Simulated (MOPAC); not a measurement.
# CH9AlSi2 (SMILES [CH3][Al]([SiH3])[SiH3]): PM6

What is the vertical ionisation energy of CH9AlSi2 at PM6? 

The results are computed with MOPAC 23.2.5.

6 further runs of the same task are left out: 1 that didn't finish, 5 set aside as unsound or not needed.

## 1. The molecule

CH9AlSi2: 13 atoms, total charge 0, spin state singlet. As SMILES, `[CH3][Al]([SiH3])[SiH3]`. The shape was relaxed beforehand at PM6.

Bond lengths: C1–Al2 2.019 Å, Al2–Si3 2.055 Å, Al2–Si4 2.055 Å, C1–H5 1.090 Å, C1–H6 1.089 Å, C1–H7 1.089 Å, Si3–H8 1.505 Å, Si3–H9 1.515 Å, Si3–H10 1.512 Å, Si4–H11 1.512 Å, Si4–H12 1.515 Å, Si4–H13 1.505 Å. Some angles: C1–Al2–Si3 105.5°, C1–Al2–Si4 105.5°, Si3–Al2–Si4 148.9°, Al2–C1–H5 108.4°, Al2–C1–H6 110.6°, Al2–C1–H7 110.7°, Al2–Si3–H8 114.1°, Al2–Si3–H9 105.3°, Al2–Si3–H10 107.8°, Al2–Si4–H11 107.8°.

## 2. Vibrational wavenumbers at PM6

Input file calc.mop:

```
PM6 THERMO FORCE AUX(PRECISION=6) THREADS=1
PM6 frequencies

C     -0.771389 1     1.464251 1    -0.598005 1
Al     0.117008 1    -0.224388 1     0.063278 1
Si     1.638180 1     0.401285 1     1.295126 1
Si    -0.966359 1    -1.770652 1    -0.747863 1
H     -0.293802 1     1.762522 1    -1.531720 1
H     -1.831935 1     1.294678 1    -0.778635 1
H     -0.662064 1     2.266558 1     0.130412 1
H      2.523331 1    -0.709588 1     1.792563 1
H      0.951007 1     1.057597 1     2.475209 1
H      2.474151 1     1.399719 1     0.527145 1
H     -1.055127 1    -1.541336 1    -2.239487 1
H     -2.333107 1    -1.682622 1    -0.099929 1
H     -0.382341 1    -3.133259 1    -0.488599 1
```

The run is started by

```sh
$ mopac calc.mop
```

calc.out (excerpt; [...] marks lines left out):

```text
MOPAC v23.2.5
PM6 CALCULATION RESULTS
[...]
           Empirical Formula: C H9 Al Si2  =    13 atoms
      MOLECULAR POINT GROUP   :   Cs
[...]
 DIPOLE           X         Y         Z       TOTAL
 POINT-CHG.     0.418    -0.001     0.018     0.419
 HYBRID        -0.249    -0.001    -0.055     0.255
 SUM            0.170    -0.001    -0.038     0.174
          GRADIENT NORM =   0.09593
[...]
          ZERO POINT ENERGY      51.832 KCAL/MOL
[...]
 FREQUENCY            21.81         C  1 -- H  5         +30.2% (999.0%)      0.0%
[...]
 FREQUENCY            49.39         Si 3 -- H  9         +15.2% (523.6%)     11.2%
[...]
 FREQUENCY          2100.03         Si 3 -- H  8         +40.2% ( 63.6%)     99.9%
[...]
 FREQUENCY          2706.76         C  1 -- H  5         +67.1% ( 84.3%)     99.6%
[...]
 FREQUENCY          2707.89         C  1 -- H  6         +49.2% ( 72.2%)     97.7%
[...]
 FREQUENCY          2789.26         C  1 -- H  6         +34.3% ( 56.3%)     96.9%
[...]
   TEMP. (K)   PARTITION FUNCTION   H.O.F.    ENTHALPY  HEAT CAPACITY ENTROPY
                                   KCAL/MOL   CAL/MOLE    CAL/K/MOL  CAL/K/MOL
 298.00  VIB.     0.3497D+04                  3947.3405    23.7969    29.4608
         ROT.     0.2325D+06                   888.2803     2.9808    27.5361
         INT.     0.8130D+09                  4835.6208    26.7777    56.9969
         TRA.     0.1029D+28                  1480.4672     4.9680    39.8394
         TOT.                     -165.812    6316.0880    31.7457    96.8363
 200.00  VIB.     0.3536D+03                  1970.2446    16.5235    21.5124
         ROT.     0.1278D+06                   596.1613     2.9808    26.3474
[...]
           FORCE CONSTANT IN CARTESIAN COORDINATES (Millidynes/A)
    ATOM   CHEMICAL       X               Y               Z
   NUMBER   SYMBOL  FORCE CONSTANT  FORCE CONSTANT  FORCE CONSTANT
      1       C        5.338306        5.802892        5.720335
      2      Al        4.003252        7.097275        1.058407
      3      Si        4.148472        5.164446        3.808542
      4      Si        4.149537        5.171690        3.800233
      5       H        0.977106        0.528651        3.763246
      6       H        1.092971        2.868857        1.363984
      7       H        1.094955        2.971446        1.259411
      8       H        2.434801        0.344118        0.298705
      9       H        0.475472        0.563988        1.960363
     10       H        0.765546        0.734325        1.509637
[...]
 * JOB ENDED NORMALLY *
[...]
```

Wall time 0.54 s (1 thread of Arm Neoverse N1, shared host).

## 3. The doublet cation: the energy at PM6

Input file run.mop:

```
PM6 UHF 1SCF DOUBLET DISP CHARGE=1 AUX(PRECISION=6) T=10M THREADS=1
PM6 energy

C     -0.771389 +1     1.464251 +1    -0.598005 +1
Al     0.117008 +1    -0.224388 +1     0.063278 +1
Si     1.638180 +1     0.401285 +1     1.295126 +1
Si    -0.966359 +1    -1.770652 +1    -0.747863 +1
H     -0.293802 +1     1.762522 +1    -1.531720 +1
H     -1.831935 +1     1.294678 +1    -0.778635 +1
H     -0.662064 +1     2.266558 +1     0.130412 +1
H      2.523331 +1    -0.709588 +1     1.792563 +1
H      0.951007 +1     1.057597 +1     2.475209 +1
H      2.474151 +1     1.399719 +1     0.527145 +1
H     -1.055127 +1    -1.541336 +1    -2.239487 +1
H     -2.333107 +1    -1.682622 +1    -0.099929 +1
H     -0.382341 +1    -3.133259 +1    -0.488599 +1
```

The run is started by

```sh
$ mopac run.mop
```

run.out (excerpt; [...] marks lines left out):

```text
MOPAC v23.2.5
PM6 CALCULATION RESULTS
[...]
           Empirical Formula: C H9 Al Si2  =    13 atoms
      MOLECULAR POINT GROUP   :   Cs
[...]
     SCF FIELD WAS ACHIEVED
[...]
                              SUM =         53.64139 KCAL/MOL = FINAL HEAT OF FORMATION
          TOTAL ENERGY            =       -439.60884 EV
          ELECTRONIC ENERGY       =      -1590.25966 EV
          CORE-CORE REPULSION     =       1150.65082 EV
          COSMO AREA              =        161.04 SQUARE ANGSTROMS
          COSMO VOLUME            =        162.93 CUBIC ANGSTROMS
          IONIZATION POTENTIAL    =         14.067178 EV
          ALPHA SOMO LUMO (EV)    =        -14.133 -5.883
          BETA  SOMO LUMO (EV)    =        -14.067 -9.068
          NO. OF ALPHA ELECTRONS  =         12
          NO. OF BETA  ELECTRONS  =         11
          MOLECULAR WEIGHT        =        104.2346         POINT GROUP:  Cs
[...]
              NET ATOMIC CHARGES AND DIPOLE CONTRIBUTIONS
  ATOM NO.   TYPE          CHARGE      No. of ELECS.   s-Pop       p-Pop       d-Pop
    1          C          -0.388404        4.3884     1.16096     3.22745
    2         Al           0.593369        2.4066     1.08244     1.28174     0.04245
    3         Si           0.038067        3.9619     1.25879     2.33290     0.37024
    4         Si           0.037054        3.9629     1.25881     2.33393     0.37021
    5          H           0.211046        0.7890     0.78895
    6          H           0.208471        0.7915     0.79153
    7          H           0.208302        0.7917     0.79170
    8          H           0.028725        0.9713     0.97128
    9          H           0.010088        0.9899     0.98991
   10          H           0.007259        0.9927     0.99274
   11          H           0.007340        0.9927     0.99266
   12          H           0.010166        0.9898     0.98983
[...]
 DIPOLE           X         Y         Z       TOTAL
 POINT-CHG.    -1.177     2.382    -1.013     2.844
 HYBRID         0.168    -0.274     0.074     0.330
 SUM           -1.009     2.108    -0.939     2.518
[...]
                    (S**2)  =    0.758282
[...]
 * JOB ENDED NORMALLY *
[...]
```

It took 0.06 s on 1 thread of Arm Neoverse N1, shared host.

## 4. Outcome

Level: PM6.

```
                                          quantity            value
                     run 2, PM6: heat of formation  -165.8 kcal/mol
            run 2, PM6: lowest harmonic wavenumber          22 cm⁻¹
           run 2, PM6: highest harmonic wavenumber        2789 cm⁻¹
                     run 2, PM6: zero-point energy     216.9 kJ/mol
                      doublet cation: total energy     -16.15533 Eh
        doublet cation: HOMO energy (over α and β)        -14.07 eV
        doublet cation: LUMO energy (over α and β)         -9.07 eV
                 doublet cation: heat of formation    53.6 kcal/mol
                              doublet cation: ⟨S²⟩            0.758
vertical ionisation energy (to the doublet cation)         9.516 eV
```

Removing an electron at fixed nuclei costs 9.52 eV (918 kJ/mol). All 33 modes (run 2, PM6) are real, though the softest (22 cm⁻¹) is within numerical noise.
